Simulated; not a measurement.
# InH3: a trial structure relaxed, part 2 of 3

Aim: relax InH3 from this start, TmCd3 type (Cmcm, No. 63), and see where it ends.

DFT PBE, scalar-relativistic, plane waves, PAW. Earlier steps stand in the parts before.

### Step 4. Full relaxation (candidate A)

input.yaml

```yaml
crystal:
  lattice:
    - [5.144566755, -3.507521597, 0.0]
    - [5.144566755, 3.507521597, 0.0]
    - [0.0, 0.0, 4.4616045192]
  atoms:
    - { symbol: In, position: [0.8267269716, 0.1732730284, 0.25] }
    - { symbol: In, position: [0.1732730284, 0.8267269716, 0.75] }
    - { symbol: H, position: [0.098064369, 0.901935631, 0.25] }
    - { symbol: H, position: [0.901935631, 0.098064369, 0.75] }
    - { symbol: H, position: [0.8959261892, 0.4156104006, 0.25] }
    - { symbol: H, position: [0.1040738108, 0.5843895994, 0.75] }
    - { symbol: H, position: [0.4156104006, 0.8959261892, 0.75] }
    - { symbol: H, position: [0.5843895994, 0.1040738108, 0.25] }
basis:
  ecutwfc: 420
kpoints:
  mp_grid: { grid: [4, 4, 6] }
hamiltonian:
  xc: pbe
scf:
  occupations: { method: gaussian, width: 0.02 }
output:
  forces: true
  stress: true
  eigenvalues: true
relax:
  adjacent_minimum: "off"
  f_tol: 0.01
  max_steps: 80
  cell: { stress_tol: 0.05 }
```

On the command line:

```bash
> dft run input.yaml --threads 1 --pin off --max-ram 2560MiB --backend cpu --events-out ev --progress --plain --runs-dir out
```

Output:

```text
Warning: RAYON_NUM_THREADS=1 ignored (pool sized by the plan → 1); use --threads N
Engine: dft, aarch64-unknown-linux-gnu
Pseudopotentials: kind: paw
Pseudopotential: In, paw, valence charge 13, recommended cutoff 420 eV (normal), In.paw
Pseudopotential: H, paw, valence charge 1, recommended cutoff 420 eV (normal), H.paw
Functional definition: PBE
  parameter kappa = 0.804
  parameter beta = 0.06672455060314922
  exchange = pbe_x(kappa = kappa, mu = beta*pi^2/3)
  correlation = pbe_c(beta = beta)
Crystal: 8 atoms, lattice volume = 161.016 Å³
Basis set: ecut = 420 eV, 3149 PW (Γ), exchange–correlation on 90×90×60 points (8 copies of the dense FFT grid, shifted against one another)
Bands: 24, of which v1, the nominal top of the filled ones, is band 16 counted from 1 (15 counted from 0)
Symmetry: 8 space group operations
Space group: Cmcm (ITA 63), of the structure as read, at distance tolerance 5.4e-5 Å
k-points: 28 of 96
Non-local potential: In, projectors of the file, l = 0: 2, l = 1: 2, l = 2: 2, l = 3: 2
Non-local potential: H, projectors of the file, l = 0: 2, l = 1: 1
PAW form: soft (Blöchl's): semilocal exchange-correlation on the pseudo side does not see the compensation charge
PAW one-centre angular grid: In, 590 points (default); XC on 64 Gauss nodes
PAW one-centre angular grid: H, 110 points (default); XC on 64 Gauss nodes
Initial density: superposition of atomic densities (neutral atoms: chi_scale 0, normalization atom), corrected by the library's trained network
Initial wavefunctions: pseudopotential atomic-orbital guess
Functional: x = pbe(κ = 0.804, μ = 0.2195149727645171), c = pbe(β = 0.06672455060314922)
SCF iter   1: F=—  HF=-11288.279836 eV  |F-HF|=—  |Δ(HF+E_count)|=         —  Δρ=2.35e-3  dr2=1.64e-2  ethr=1.77e-3  ⟨swp⟩=6.5  Hψ=3634  notcnv=0
preconditioner: auto → Resta (q_TF=auto, 2.084 Å⁻¹)  ε∞=2.2  [insulator: Δε(μ)=3.297 eV  Ē_g=15.166 eV  σ=0.020 eV  W_gap=1.00  n_scr=26 (ndim 8)  ℏωp=16.6 eV  f_vac=0.272  D(μ)=0.00/eV (n_scr^D=0)  ε∞_Penn≈2.2]
SCF iter   2: F=—  HF=-11288.277133 eV  |F-HF|=—  |Δ(HF+E_count)|=   2.70e-3  Δρ=1.03e-3  dr2=2.89e-3  ethr=5.12e-5  ⟨swp⟩=3.6  Hψ=1347  notcnv=0  defer=72
SCF iter   3: F=—  HF=-11288.278136 eV  |F-HF|=—  |Δ(HF+E_count)|=   1.00e-3  Δρ=2.94e-4  dr2=2.23e-4  ethr=9.03e-6  ⟨swp⟩=2.0  Hψ=896  notcnv=0  defer=72
SCF iter   4: F=—  HF=-11288.278392 eV  |F-HF|=—  |Δ(HF+E_count)|=   2.57e-4  Δρ=9.24e-5  dr2=2.05e-5  ethr=6.98e-7  ⟨swp⟩=3.0  Hψ=1185  notcnv=0  defer=72
SCF iter   5: F=—  HF=-11288.278404 eV  |F-HF|=—  |Δ(HF+E_count)|=   1.17e-5  Δρ=2.53e-5  dr2=1.32e-6  ethr=6.42e-8  ⟨swp⟩=2.0  Hψ=1046  notcnv=0  defer=72
SCF iter   6: F=-11288.278406 eV  HF=-11288.278406 eV  |F-HF|=6.93e-8  |Δ(HF+E_count)|=   2.20e-6  Δρ=4.89e-6  dr2=3.70e-8  ethr=3.13e-10  ⟨swp⟩=8.4  Hψ=3544  notcnv=0
SCF 1 converged in 6 iterations: F = -11288.278406 eV  dr2 = 3.70e-8
relax step   1: F+E_penalty+E_count = -11288.27840600 eV  Δ(F+E_penalty+E_count) = +0.000e0 eV  max|allowed force component| = 1.533e-2 eV/Å  Δτ_max = 0.0000 Å  P = +0.027 GPa  Ω = 161.016 Å³  (6 SCF iters, dr2 threshold 1.00e-7 eV, accepted)
Crystal: 8 atoms, lattice volume = 162.303 Å³
Basis set: ecut = 420 eV, 3173 PW (Γ), exchange–correlation on 90×90×60 points (8 copies of the dense FFT grid, shifted against one another)
Initial density: handed on by an earlier stage of this run
Initial wavefunctions: those handed on with the density
iter 1 solved again at ethr=5.50e-6 eV; its pass at ethr=3.10e-3 eV (dr2=1.76e-3 eV) is discarded
SCF iter   1: F=—  HF=-11288.279219 eV  |F-HF|=—  |Δ(HF+E_count)|=         —  Δρ=1.19e-3  dr2=1.84e-3  ethr=5.50e-6  ⟨swp⟩=2.9  Hψ=3874  notcnv=0
preconditioner: auto → Resta (q_TF=auto, 2.081 Å⁻¹)  ε∞=2.2  [insulator: Δε(μ)=3.296 eV  Ē_g=15.220 eV  σ=0.020 eV  W_gap=1.00  n_scr=26 (ndim 8)  ℏωp=16.5 eV  f_vac=0.284  D(μ)=0.00/eV (n_scr^D=0)  ε∞_Penn≈2.2]
SCF iter   2: F=—  HF=-11288.278861 eV  |F-HF|=—  |Δ(HF+E_count)|=   3.58e-4  Δρ=5.43e-4  dr2=3.34e-4  ethr=5.50e-6  ⟨swp⟩=2.0  Hψ=717  notcnv=0
SCF iter   3: F=—  HF=-11288.278811 eV  |F-HF|=—  |Δ(HF+E_count)|=   5.03e-5  Δρ=1.04e-4  dr2=1.40e-5  ethr=1.04e-6  ⟨swp⟩=2.9  Hψ=1100  notcnv=0
SCF iter   4: F=—  HF=-11288.278816 eV  |F-HF|=—  |Δ(HF+E_count)|=   4.53e-6  Δρ=2.00e-5  dr2=7.13e-7  ethr=4.37e-8  ⟨swp⟩=2.0  Hψ=1043  notcnv=0
SCF iter   5: F=—  HF=-11288.278816 eV  |F-HF|=—  |Δ(HF+E_count)|=   7.06e-7  Δρ=4.82e-6  dr2=4.86e-8  ethr=2.23e-9  ⟨swp⟩=2.0  Hψ=837  notcnv=0
SCF iter   6: F=-11288.278816 eV  HF=-11288.278816 eV  |F-HF|=7.28e-10  |Δ(HF+E_count)|=   7.85e-8  Δρ=6.04e-7  dr2=8.40e-10  ethr=4.59e-11  ⟨swp⟩=6.3  Hψ=3005  notcnv=0
SCF 2 converged in 6 iterations: F = -11288.278816 eV  dr2 = 8.40e-10
relax step   2: F+E_penalty+E_count = -11288.27881644 eV  Δ(F+E_penalty+E_count) = -4.104e-4 eV  max|allowed force component| = 1.775e-2 eV/Å  Δτ_max = 0.0162 Å  P = +0.107 GPa  Ω = 162.303 Å³  energy of the carried Pulay correction = -6.561e-4 eV  (6 SCF iters, dr2 threshold 1.47e-8 eV, accepted)
Crystal: 8 atoms, lattice volume = 169.171 Å³
Basis set: ecut = 420 eV, 3309 PW (Γ), exchange–correlation on 90×90×60 points (8 copies of the dense FFT grid, shifted against one another)
iter 1 solved again at ethr=9.07e-5 eV; its pass at ethr=3.10e-3 eV (dr2=2.90e-2 eV) is discarded
SCF iter   1: F=—  HF=-11288.277593 eV  |F-HF|=—  |Δ(HF+E_count)|=         —  Δρ=4.40e-3  dr2=2.96e-2  ethr=9.07e-5  ⟨swp⟩=2.7  Hψ=4054  notcnv=0
preconditioner: auto → Resta (q_TF=auto, 2.067 Å⁻¹)  ε∞=2.1  [insulator: Δε(μ)=3.314 eV  Ē_g=15.211 eV  σ=0.020 eV  W_gap=1.00  n_scr=26 (ndim 8)  ℏωp=16.1 eV  f_vac=0.316  D(μ)=0.00/eV (n_scr^D=0)  ε∞_Penn≈2.1]
SCF iter   2: F=—  HF=-11288.271073 eV  |F-HF|=—  |Δ(HF+E_count)|=   6.52e-3  Δρ=1.88e-3  dr2=4.53e-3  ethr=9.07e-5  ⟨swp⟩=2.0  Hψ=965  notcnv=0
SCF iter   3: F=—  HF=-11288.270546 eV  |F-HF|=—  |Δ(HF+E_count)|=   5.27e-4  Δρ=3.23e-4  dr2=1.16e-4  ethr=1.42e-5  ⟨swp⟩=2.0  Hψ=996  notcnv=0
SCF iter   4: F=—  HF=-11288.270608 eV  |F-HF|=—  |Δ(HF+E_count)|=   6.29e-5  Δρ=6.67e-5  dr2=9.51e-6  ethr=3.64e-7  ⟨swp⟩=3.0  Hψ=1201  notcnv=0
SCF iter   5: F=—  HF=-11288.270620 eV  |F-HF|=—  |Δ(HF+E_count)|=   1.11e-5  Δρ=1.40e-5  dr2=4.78e-7  ethr=2.97e-8  ⟨swp⟩=3.0  Hψ=1150  notcnv=0
SCF iter   6: F=-11288.270621 eV  HF=-11288.270621 eV  |F-HF|=3.51e-8  |Δ(HF+E_count)|=   1.01e-6  Δρ=3.12e-6  dr2=1.42e-8  ethr=2.33e-10  ⟨swp⟩=7.1  Hψ=3079  notcnv=0
SCF 3 converged in 6 iterations: F = -11288.270621 eV  dr2 = 1.42e-8
relax step   3: F+E_penalty+E_count = -11288.27062060 eV  Δ(F+E_penalty+E_count) = +8.196e-3 eV  max|allowed force component| = 1.744e-1 eV/Å  Δτ_max = 0.0477 Å  P = +0.155 GPa  Ω = 169.171 Å³  energy of the carried Pulay correction = -4.072e-3 eV  (6 SCF iters, dr2 threshold 7.45e-8 eV, rejected (line search))
[... 13 lines left out ...]
relax step   4: F+E_penalty+E_count = -11288.27917591 eV  Δ(F+E_penalty+E_count) = -3.595e-4 eV  max|allowed force component| = 1.362e-2 eV/Å  Δτ_max = 0.0245 Å  P = +0.083 GPa  Ω = 165.519 Å³  energy of the carried Pulay correction = -2.273e-3 eV  (8 SCF iters, accepted)
[... 11 lines left out ...]
relax step   5: F+E_penalty+E_count = -11288.27826512 eV  Δ(F+E_penalty+E_count) = +9.108e-4 eV  max|allowed force component| = 2.542e-2 eV/Å  Δτ_max = 0.0406 Å  P = +0.076 GPa  Ω = 170.894 Å³  energy of the carried Pulay correction = -4.906e-3 eV  (6 SCF iters, dr2 threshold 7.95e-8 eV, accepted)
[... 10 lines left out ...]
relax step   6: F+E_penalty+E_count = -11288.27783831 eV  Δ(F+E_penalty+E_count) = +4.268e-4 eV  max|allowed force component| = 1.277e-2 eV/Å  Δτ_max = 0.0098 Å  P = +0.026 GPa  Ω = 172.483 Å³  energy of the carried Pulay correction = -5.668e-3 eV  (5 SCF iters, dr2 threshold 7.44e-8 eV, accepted)
[... 11 lines left out ...]
relax step   7: F+E_penalty+E_count = -11288.27753430 eV  Δ(F+E_penalty+E_count) = +3.040e-4 eV  max|allowed force component| = 2.229e-3 eV/Å  Δτ_max = 0.0048 Å  P = +0.002 GPa  Ω = 173.294 Å³  energy of the carried Pulay correction = -6.055e-3 eV  (6 SCF iters, dr2 threshold 1.02e-8 eV, accepted)
Initial wavefunctions: pseudopotential atomic-orbital guess (no wavefunctions were taken with the density)
iter 1 solved again at ethr=1.05e-7 eV; its pass at ethr=3.10e-3 eV (dr2=3.36e-5 eV) is discarded
SCF iter   1: F=—  HF=-11288.279143 eV  |F-HF|=—  |Δ(HF+E_count)|=         —  Δρ=2.69e-4  dr2=8.94e-6  ethr=1.05e-7  ⟨swp⟩=3.2  Hψ=5543  notcnv=0
preconditioner: auto → Resta (q_TF=auto, 2.059 Å⁻¹)  ε∞=2.1  [insulator: Δε(μ)=3.347 eV  Ē_g=15.140 eV  σ=0.020 eV  W_gap=1.00  n_scr=26 (ndim 8)  ℏωp=16.0 eV  f_vac=0.321  D(μ)=0.00/eV (n_scr^D=0)  ε∞_Penn≈2.1]
SCF iter   2: F=—  HF=-11288.283072 eV  |F-HF|=—  |Δ(HF+E_count)|=   3.93e-3  Δρ=1.36e-4  dr2=2.22e-6  ethr=2.79e-8  ⟨swp⟩=3.5  Hψ=1481  notcnv=0
SCF iter   3: F=—  HF=-11288.284938 eV  |F-HF|=—  |Δ(HF+E_count)|=   1.87e-3  Δρ=2.01e-5  dr2=6.60e-8  ethr=6.94e-9  ⟨swp⟩=2.0  Hψ=1045  notcnv=0
SCF iter   4: F=—  HF=-11288.284973 eV  |F-HF|=—  |Δ(HF+E_count)|=   3.53e-5  Δρ=1.95e-6  dr2=4.17e-9  ethr=2.06e-10  ⟨swp⟩=2.0  Hψ=1120  notcnv=0
SCF iter   5: F=—  HF=-11288.284973 eV  |F-HF|=—  |Δ(HF+E_count)|=   1.08e-8  Δρ=4.75e-7  dr2=2.47e-10  ethr=1.30e-11  ⟨swp⟩=2.0  Hψ=840  notcnv=0
SCF iter   6: F=-11288.284973 eV  HF=-11288.284973 eV  |F-HF|=7.46e-11  |Δ(HF+E_count)|=   4.62e-9  Δρ=7.07e-8  dr2=8.39e-12  ethr=1.00e-12  ⟨swp⟩=5.0  Hψ=2243  notcnv=0
SCF 8 converged in 6 iterations: F = -11288.284973 eV  dr2 = 8.39e-12
relax step   8: F+E_penalty+E_count = -11288.28497308 eV  Δ(F+E_penalty+E_count) = -7.439e-3 eV  max|allowed force component| = 1.523e-3 eV/Å  Δτ_max = 0.0000 Å  P = +0.027 GPa  Ω = 173.294 Å³  stress off target by 4.08e-2 GPa  SCF on the basis re-selected at this cell (its energy is not comparable with the rows above)  (6 SCF iters)
basis re-selected at this cell: Δ(F+E_penalty+E_count) = -7.439e-3 eV, ΔP = +0.025 GPa vs the last step (what re-selecting the basis moved, of the pressure what is left beyond the Pulay correction that the steps carried, after the strain that the cell walked since its last selection, with what the two solves' SCF thresholds leave and, on support functions, any second-order correction that the steps lacked; it is no measure of the basis error at this ecutwfc). This SCF's stress stands 4.08e-2 GPa from its target on what of the cell is left free (relax.cell.stress_tol is 5.00e-2 GPa) and its largest allowed force component is 1.52e-3 eV/Å (relax.f_tol is 1.00e-2 eV/Å): within both
SCF converged after 6 iterations
Free energy (F): -11288.284973 eV
Harris-Foulkes:  -11288.284973 eV  (|F-HF|=7.46e-11)
Internal energy: -11288.284973 eV  (E = F + TS)
E sigma→0 (E₀):  -11288.284973 eV
Fermi energy:    0.478870 eV
--- Per-component energies (eV) ---
  E_band       = -323.973061
  E_kinetic    = 561.887201
  E_local      = -4029.986476  (includes V_loc(G=0)·N_el)
  E_nonlocal   = 742.212414
  E_hartree    = 1638.090680
  E_xc         = -481.275292
  E_vxc        = -263.756910  (∫ρ·V_xc dr)
  E_paw        = -8312.777235  (= ΣΔE_a)
  E_vpaw       = -610.503765  (= ΣTr[D̂ρ^β])
  E_aug_tail   = -0.006803  (compensation charges beyond the density's cutoff)
  E_ewald      = -1406.429462
  E_smearing   = -0.000000  (= −TS)
  E_closure    = 0.000000  (closes the sum)
  Σ components = -11288.284973   (vs F -11288.284973, Δ=0.00e0)
--- Forces (eV/Å), atoms counted from 1 ---
  atom   1  In    -0.00000000    -0.00130958     0.00000000
  atom   2  In     0.00000000     0.00130958    -0.00000000
  atom   3  H     -0.00000000     0.00111881    -0.00000000
  atom   4  H      0.00000000    -0.00111881     0.00000000
  atom   5  H     -0.00152343    -0.00011084    -0.00000000
  atom   6  H      0.00152343     0.00011084     0.00000000
  atom   7  H     -0.00152343     0.00011084    -0.00000000
  atom   8  H      0.00152343    -0.00011084     0.00000000
  max |Σ_I F_I| component: 2.71e-19 eV/Å
--- Stress (GPa, compression-positive) ---
        0.026742       0.000000      -0.000000
        0.000000       0.040761      -0.000000
       -0.000000      -0.000000       0.012558
  P = ⅓ Tr σ = 0.0267 GPa (0.267 kbar)
--- Band table (eV; the first three rows and the last of 28) ---
  k-point 0: bands = ["-14.1859", "-14.1433", "-14.0933", "-13.9725", "-13.9327", "-13.9158", "-13.8755", "-13.8724", "-13.8254", "-13.8244", "-7.8806", "-4.7297", "-2.5683", "-2.4956", "-2.3656", "-1.2181", "2.1522", "3.3093", "4.3515", "4.4577", "5.2267", "5.3583", "7.3209", "7.6574"]
  k-point 1: bands = ["-14.1625", "-14.1350", "-14.0933", "-13.9641", "-13.9316", "-13.9297", "-13.8928", "-13.8572", "-13.8365", "-13.8265", "-7.6727", "-4.7011", "-2.5239", "-2.4571", "-2.4029", "-2.2089", "3.3738", "3.4300", "3.6336", "4.1143", "4.4893", "7.0497", "7.1430", "7.2744"]
  k-point 2: bands = ["-14.1170", "-14.1046", "-14.0936", "-13.9715", "-13.9393", "-13.9282", "-13.9097", "-13.8646", "-13.8452", "-13.8314", "-7.0551", "-5.0187", "-3.1892", "-2.6117", "-2.4263", "-2.3831", "2.6047", "3.2691", "4.0470", "4.8532", "5.1668", "6.1934", "6.2993", "6.8965"]
  k-point 27: bands = ["-14.1012", "-14.1012", "-14.0335", "-14.0335", "-13.9205", "-13.9205", "-13.9027", "-13.9027", "-13.8381", "-13.8381", "-6.0018", "-6.0018", "-3.1330", "-3.1330", "-2.5533", "-2.5533", "3.0347", "3.0347", "4.6389", "4.6389", "5.9110", "5.9110", "7.3269", "7.3269"]
--- Relaxed structure (7 steps of the walk, 6 accepted, 1 SCFs on fresh bases) ---
  F+E_penalty+E_count = -11288.28497308 eV   max|allowed force component| = 1.523e-3 eV/Å   (the final SCF, on the basis selected at the relaxed cell)
  cell:  # Å, volume = 173.2940 Å³
    - [5.421231749346171, -3.5908996152720642, 9.062606523706803e-34]
    - [5.421231749346171, 3.5908996152720642, 3.0093936548009322e-33]
    - [1.697917607495581e-33, 1.3376036966026235e-33, 4.450944722435051]
  atoms:
    - { symbol: In, position: [0.8304845994618228, 0.16951540053817715, 0.25000000000000006] }
    - { symbol: In, position: [0.16951540053817715, 0.8304845994618228, 0.7500000000000002] }
    - { symbol: H, position: [0.09565484342358715, 0.9043451565764127, 0.25000000000000006] }
    - { symbol: H, position: [0.9043451565764127, 0.09565484342358715, 0.7500000000000002] }
    - { symbol: H, position: [0.8952970829244572, 0.4007718708108753, 0.25000000000000006] }
    - { symbol: H, position: [0.10470291707554286, 0.5992281291891248, 0.7500000000000002] }
    - { symbol: H, position: [0.4007718708108753, 0.8952970829244572, 0.7500000000000002] }
    - { symbol: H, position: [0.5992281291891248, 0.10470291707554286, 0.25000000000000006] }
```

It took 93 s on 1 thread of Arm Neoverse N1, shared host; peak memory 0.42 GiB.

Step by step:

```csv
step,energy from step 1 (eV/cell),largest force component (eV/Å),pressure (GPa),volume (Å³)
1,0.0000,0.0153,0.03,161.02
2,-0.0004,0.0177,0.11,162.30
3,0.0078,0.1744,0.16,169.17
4,-0.0008,0.0136,0.08,165.52
5,0.0001,0.0254,0.08,170.89
6,0.0006,0.0128,0.03,172.48
7,0.0009,0.0022,0.00,173.29
8,-0.0066,0.0015,0.03,173.29
```

Step 1 is the start. Step 8 repeats the geometry before it on a plane-wave basis chosen anew for that cell, so its energy need not be comparable with the rows above. Step 3 was tried and not accepted.

Lengths and angles in the start's conventional setting:

|  | before | after | change |
| --- | --- | --- | --- |
| a (Å) | 10.289 | 10.842 | +5.4 % |
| b (Å) | 7.015 | 7.182 | +2.4 % |
| c (Å) | 4.462 | 4.451 | -0.2 % |
| volume (Å³/atom) | 20.13 | 21.66 | +7.6 % |
| shortest distance (Å) | 1.714 | 1.713 | -0.1 % |
| space group (0.01 Å) | Cmcm | Cmcm | same |

The run keeps the 8 symmetry operations of the start, so it could not have lowered the symmetry.

(Part 2 of 3 ends here.)
